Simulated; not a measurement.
**SiH₄: a barrier at many levels of theory**

Aim: the barrier and energy of one elementary step (Si1–H2 tightened, Si1–H3 formed, H2–H3 broken) from LDA up to coupled cluster, on fixed structures, to see where each rung fails.

Computed with an electronic-structure code, Gaussian basis. Level: single points in def2-TZVPP on PBE0-D4/def2-TZVP structures.

Levels: SPW92, PBE-D4, BLYP-D4, r2SCAN-D4, B97M-V, PBE0-D4, B3LYP-D4, r2SCAN0-D4, BHLYP-D4, CAM-B3LYP-D4, wB97X-V, wB97M-V, B2PLYP, PBE-QIDH, RPA on PBE, Hartree-Fock, MP2, CCSD, CCSD(T). The reference is CCSD(T) at the basis limit, from triple and quadruple zeta. Zero-point energies come from PBE0-D4 vibrations.

Cores are frozen in the correlated methods. B3LYP uses VWN-RPA correlation. B2PLYP carries no dispersion term here.

42 further runs of the same task are left out: 42 set aside as unsound or not needed.

### 1 The three structures

Charge 0, multiplicity 1. The folders r, ts and p hold the start, the saddle and the end; their coordinates stand in the first inputs.

```
  pair  r (Å)  ts (Å)  p (Å)
Si1–H2  1.726   1.525  1.485
Si1–H3  1.801   1.636  1.485
 H2–H3  0.829   1.151  2.424
```

### 2 SPW92/def2-TZVPP

File r/in.yaml:

```yaml
crystal:
  periodic: [false, false, false]
  atoms:
    - {symbol: Si, position_ang: [0.303756, 0.807232, -0.089672]}
    - {symbol: H, position_ang: [-0.101252, -0.542241, -1.086196]}
    - {symbol: H, position_ang: [-0.288759, -0.873733, -0.349356]}
    - {symbol: H, position_ang: [-1.001895, 0.687197, 0.668917]}
    - {symbol: H, position_ang: [1.088150, -0.078455, 0.856306]}
basis:
  gaussian: {orbitals: def2-TZVPP}
hamiltonian: {xc: lda}
```

File ts/in.yaml:

```yaml
crystal:
  periodic: [false, false, false]
  atoms:
    - {symbol: Si, position_ang: [0.227672, 0.605015, -0.067304]}
    - {symbol: H, position_ang: [-0.034517, -0.386717, -1.195139]}
    - {symbol: H, position_ang: [-0.320366, -0.928680, -0.221286]}
    - {symbol: H, position_ang: [-1.071637, 0.771069, 0.640083]}
    - {symbol: H, position_ang: [1.198848, -0.060688, 0.843646]}
basis:
  gaussian: {orbitals: def2-TZVPP}
hamiltonian: {xc: lda}
```

File p/in.yaml:

```yaml
crystal:
  periodic: [false, false, false]
  atoms:
    - {symbol: Si, position_ang: [0.000030, 0.000085, 0.000015]}
    - {symbol: H, position_ang: [0.206672, 0.207966, -1.455344]}
    - {symbol: H, position_ang: [-0.522734, -1.369376, 0.235117]}
    - {symbol: H, position_ang: [-0.976292, 0.996202, 0.508403]}
    - {symbol: H, position_ang: [1.292325, 0.165123, 0.711808]}
basis:
  gaussian: {orbitals: def2-TZVPP}
hamiltonian: {xc: lda}
```

The same command starts each run, in its folder.

Run with:

```console
dft run in.yaml --threads 2 --pin off --events-out ev --progress --plain --max-ram 4352MiB
```

The runs that follow: PBE-D4/def2-TZVPP; BLYP-D4/def2-TZVPP; r2SCAN-D4/def2-TZVPP; B97M-V/def2-TZVPP; PBE0-D4/def2-TZVPP; B3LYP-D4/def2-TZVPP; r2SCAN0-D4/def2-TZVPP; BHLYP-D4/def2-TZVPP; CAM-B3LYP-D4/def2-TZVPP; wB97X-V/def2-TZVPP; wB97M-V/def2-TZVPP; B2PLYP/def2-TZVPP; PBE-QIDH/def2-TZVPP; RPA on PBE/def2-TZVPP; CCSD(T)/def2-TZVPP; CCSD(T)/def2-QZVPP; Vibrations of the start structure; Vibrations of the end structure.

Before running it: what results should come out? Wanted: barrier, CCSD(T)/CBS; reverse barrier, CCSD(T)/CBS; step energy, CCSD(T)/CBS; barrier with zero-point energy; step energy with zero-point energy; imaginary mode at the saddle; largest T1 diagnostic.

The runs gave:

| quantity | value |
| --- | --- |
| barrier, CCSD(T)/CBS | 25.0 kJ/mol |
| reverse barrier, CCSD(T)/CBS | 249.4 kJ/mol |
| step energy, CCSD(T)/CBS | -224.4 kJ/mol |
| barrier with zero-point energy | 18.7 kJ/mol |
| step energy with zero-point energy | -219.6 kJ/mol |
| imaginary mode at the saddle | 1109i cm⁻¹ |
| largest T1 diagnostic | 0.015 |

In words: The functionals run from PBE-QIDH, off by +0.1 kJ/mol, to SPW92, off by -19.9 kJ/mol, against CCSD(T)/CBS. Mean unsigned error by rung: LDA 19.9, GGA 7.2, meta-GGA 12.5, hybrid 5.1, range-separated hybrid 2.3, double hybrid 0.7 kJ/mol. PBE-D4 gives a barrier 10.7 kJ/mol too low, outside chemical accuracy (1 kcal/mol, 4.2 kJ/mol). Every functional without exact exchange puts the barrier too low, the usual mark of self-interaction error, which favours the spread-out density of a saddle. The barrier rises with the share of exact exchange, from BLYP-D4 through B3LYP-D4 to BHLYP-D4 (-3.6, +0.2, +8.9 kJ/mol). Hartree-Fock, with no correlation, is off by +28.2 kJ/mol. Zero-point motion lowers the barrier by 6.3 kJ/mol. The restricted Hartree–Fock reference is unstable towards an unrestricted one at one or more of these structures.

Cost: 98 of the runs behind this (inputs of 2 to 5 atoms) took 0.1 to 12 s of wall time each (median 0.65 s), on 2 threads of Arm Neoverse V1. For example: PBE-D4/def2-TZVPP (5 runs), 0.1 to 0.5 s each; BHLYP-D4/def2-TZVPP (5 runs), 0.1 to 0.55 s each; CCSD(T)/def2-TZVPP (5 runs), 0.1 to 1 s each; r2SCAN0-D4/def2-TZVPP (5 runs), 0.35 to 1.1 s each; B97M-V/def2-TZVPP (5 runs), 0.25 to 2.1 s each; CCSD(T)/def2-QZVPP (5 runs), 0.2 to 12 s each. Each time covers all that its run computed. The hosts were shared with other jobs. The program was a development build.
